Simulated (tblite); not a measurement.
# C3H2F4 (2,3,3,3-tetrafluoropropene): GFN2-xTB

Aim: the energy change on altering one bond length of C3H2F4 (2,3,3,3-tetrafluoropropene) at GFN2-xTB, from 2 runs. 

Program for the calculation: tblite 0.8.0.

16 further runs of the same task are left out: 16 set aside as unsound or not needed.

### 1 Starting point

C3H2F4 has 9 atoms, charge 0, and is taken as a singlet. As SMILES, `C=C(F)C(F)(F)F`. The coordinates come from a PBE0-D4/def2-TZVP relaxation.

Bond lengths: C1–C2 1.315 Å, C2–F3 1.331 Å, C2–C4 1.505 Å, C4–F5 1.335 Å, C4–F6 1.332 Å, C4–F7 1.335 Å, C1–H8 1.082 Å, C1–H9 1.079 Å. Some angles: C1–C2–F3 123.0°, C1–C2–C4 125.9°, F3–C2–C4 111.1°, C2–C4–F5 110.9°, C2–C4–F6 111.2°, C2–C4–F7 110.9°, F5–C4–F6 108.1°, F5–C4–F7 107.4°, F6–C4–F7 108.1°, C2–C1–H8 120.5°.

### 2 Energy and gradient at GFN2-xTB

The input, job.py:

```python
import json
import numpy as np
from tblite.interface import Calculator

symbols = ["C", "C", "F", "C", "F", "F", "F", "H", "H"]
numbers = np.array([6, 6, 9, 6, 9, 9, 9, 1, 1])
positions = np.array([
    [0.141300, -0.942200, 1.073600],
    [-0.034700, -0.525700, -0.161700],
    [-0.225800, -1.353100, -1.186000],
    [-0.050500, 0.909300, -0.615200],
    [-1.218900, 1.216800, -1.184200],
    [0.143300, 1.739700, 0.407600],
    [0.905600, 1.134000, -1.519800],
    [0.136100, -1.999400, 1.302000],
    [0.292200, -0.225700, 1.866800],
]) / 0.5291772  # angstrom to bohr

xtb = Calculator("GFN2-xTB", numbers, positions, charge=0, uhf=0)
xtb.set("accuracy", 0.1)
xtb.add("spin-polarization", 1.0)
result = xtb.singlepoint()

print(f"Total energy: {result.get('energy'):.8f} Eh")
eps = np.atleast_2d(result.get("orbital-energies")) * 27.211386
occ = np.atleast_2d(result.get("orbital-occupations"))
filled = occ.sum(axis=0) if eps.shape[0] == 1 else occ[0]
homo = np.nonzero(filled > 0.5)[0].max()
print(f"HOMO {eps[0, homo]:.4f} eV")
if homo + 1 < eps.shape[1]:
    print(f"LUMO {eps[0, homo + 1]:.4f} eV, gap {eps[0, homo + 1] - eps[0, homo]:.4f} eV")
mu = result.get("dipole") * 2.541746
print(f"dipole: {np.linalg.norm(mu):.4f} D, components " + " ".join(f"{c:.4f}" for c in mu))
q = result.get("charges")
g = result.get("gradient")
print("atom     charge      dE/dx        dE/dy        dE/dz   (Eh/bohr)")
for i, s in enumerate(symbols):
    print(f"{s:<2}{i + 1:<3} {q[i]:9.4f} {g[i, 0]:12.7f} {g[i, 1]:12.7f} {g[i, 2]:12.7f}")
print(f"gradient norm {np.linalg.norm(g):.6f} Eh/bohr")
out = {k: np.asarray(result.get(k)).tolist() for k in ("energy", "gradient", "charges", "dipole", "orbital-energies", "orbital-occupations")}
out.update(symbols=symbols, positions=(positions * 0.529177210903).tolist())
json.dump(out, open("results.json", "w"))
```

Command:

```bash
python job.py
```

Log:

```text
------------------------------------------------------------
  cycle        total energy    energy error   density error
------------------------------------------------------------
      1     -26.06907640756  -2.6220333E+01   1.6183005E-01
      2     -26.30372673305  -2.3465033E-01   8.8780783E-02
      3     -26.32260838763  -1.8881655E-02   4.9164352E-02
      4     -26.33473415040  -1.2125763E-02   2.6591021E-02
      5     -26.33825432979  -3.5201794E-03   3.4997392E-03
      6     -26.33830727204  -5.2942256E-05   1.5197407E-03
      7     -26.33830904387  -1.7718250E-06   3.2009690E-04
      8     -26.33830937067  -3.2680461E-07   1.0086351E-04
      9     -26.33830950970  -1.3902624E-07   2.0199308E-05
     10     -26.33830951135  -1.6498909E-09   5.2634202E-06
     11     -26.33830951154  -1.8623680E-10   2.8096932E-06
     12     -26.33830951165  -1.1563017E-10   2.2620499E-07
------------------------------------------------------------

 total:                                   0.012 sec
Total energy: -26.33830951 Eh
HOMO -12.9096 eV
LUMO -7.6475 eV, gap 5.2621 eV
dipole: 3.0973 D, components 0.3592 -1.5192 2.6751
atom     charge      dE/dx        dE/dy        dE/dz   (Eh/bohr)
C 1     -0.0986   -0.0007626    0.0016236   -0.0053211
C 2      0.1433   -0.0006522    0.0013703   -0.0046838
F 3     -0.1753    0.0011600    0.0067544    0.0057933
C 4      0.4906    0.0003816    0.0047520    0.0009456
F 5     -0.1877    0.0018472   -0.0044833    0.0009155
F 6     -0.1949   -0.0003117   -0.0048430   -0.0007707
F 7     -0.1875   -0.0018685   -0.0043756    0.0015500
H 8      0.1080   -0.0001898   -0.0046380   -0.0000161
H 9      0.1021    0.0003961    0.0038396    0.0015873
gradient norm 0.016505 Eh/bohr
```

Wall time 0.34 s (1 thread of Intel Xeon at 2.50GHz (Skylake/Cascade Lake), shared host).

### 3 The distorted shape at the same level

The input, geom.xyz:

```xyz
9

C      0.146039    -1.372654     1.209635
C     -0.029961    -0.956154    -0.025665
F     -0.221061    -1.783554    -1.049965
C     -0.050500     0.909300    -0.615200
F     -1.218900     1.216800    -1.184200
F      0.143300     1.739700     0.407600
F      0.905600     1.134000    -1.519800
H      0.140839    -2.429854     1.438035
H      0.296939    -0.656154     2.002835
```

The input, run.py:

```python
import json
import numpy as np
from ase.io import read
from tblite.ase import TBLite
from ase.units import kcal, mol as mol_
from ase.units import Debye

atoms = read("geom.xyz")
start = atoms.get_positions()

atoms.calc = TBLite(method="GFN2-xTB", accuracy=0.1, spin_polarization=1.0, verbosity=0)
print(f"E: {atoms.get_potential_energy() / (kcal / mol_):.6f} kcal/mol")
print(f"Dipole: {np.linalg.norm(atoms.get_dipole_moment()) / Debye:.4f} D")
print("Charges:", np.round(atoms.get_charges(), 4))
print("Forces (eV/angstrom):")
for a, F in zip(atoms, atoms.get_forces()):
    print(f"{a.symbol:<2} {F[0]:11.6f} {F[1]:11.6f} {F[2]:11.6f}")
json.dump(dict(energy=atoms.get_potential_energy(), forces=atoms.get_forces().tolist(), dipole=atoms.get_dipole_moment().tolist(), charges=atoms.get_charges().tolist(),
               symbols=atoms.get_chemical_symbols(), start=start.tolist(), final=atoms.positions.tolist()), open("results.json", "w"))
```

Command:

```bash
python run.py
```

Log:

```text
E: -16496.172940 kcal/mol
Dipole: 3.2151 D
Charges: [-0.0987  0.1409 -0.1593  0.4379 -0.175  -0.179  -0.1748  0.1128  0.0951]
Forces (eV/angstrom):
C    -0.012056    0.828771   -0.282004
C    -0.043824    2.795709   -0.958192
F     0.028456    0.609077    0.031732
C    -0.012402   -2.903767    0.659821
F     0.196591   -0.410792    0.285267
F    -0.012503   -0.501265    0.042572
F    -0.126255   -0.396543    0.333715
H    -0.000724    0.185393   -0.053536
H    -0.017283   -0.206584   -0.059375
```

Wall time 1.5 s (1 thread of Intel Xeon at 2.50GHz (Skylake/Cascade Lake), shared host); peak memory 0.087 GiB.

### 4 What came out

Level: GFN2-xTB.

```
                                                         quantity         value
                                        first shape: total energy  -26.33831 Eh
                                       first shape: dipole moment        3.10 D
                                         first shape: HOMO energy     -12.91 eV
                                         first shape: LUMO energy      -7.65 eV
                                       first shape: HOMO–LUMO gap       5.26 eV
                            first shape: largest force on an atom    0.461 eV/Å
                                    distorted shape: total energy  -26.28832 Eh
                                   distorted shape: dipole moment        3.22 D
                        distorted shape: largest force on an atom    2.978 eV/Å
energy change with the C2–C4 bond stretched from 1.505 to 1.956 Å      1.360 eV
```

With the C2–C4 bond stretched from 1.505 to 1.956 Å the energy rises by 1.36 eV (131 kJ/mol). The first shape isn't relaxed at this level, so the change isn't measured from a minimum. The largest force (first shape) is 0.46 eV/Å: the shape isn't a stationary point for this species at this level. Mulliken charges (first shape) run from -0.19 on F6 to +0.49 on C4. Mulliken charges (distorted shape) run from -0.18 on F6 to +0.44 on C4.
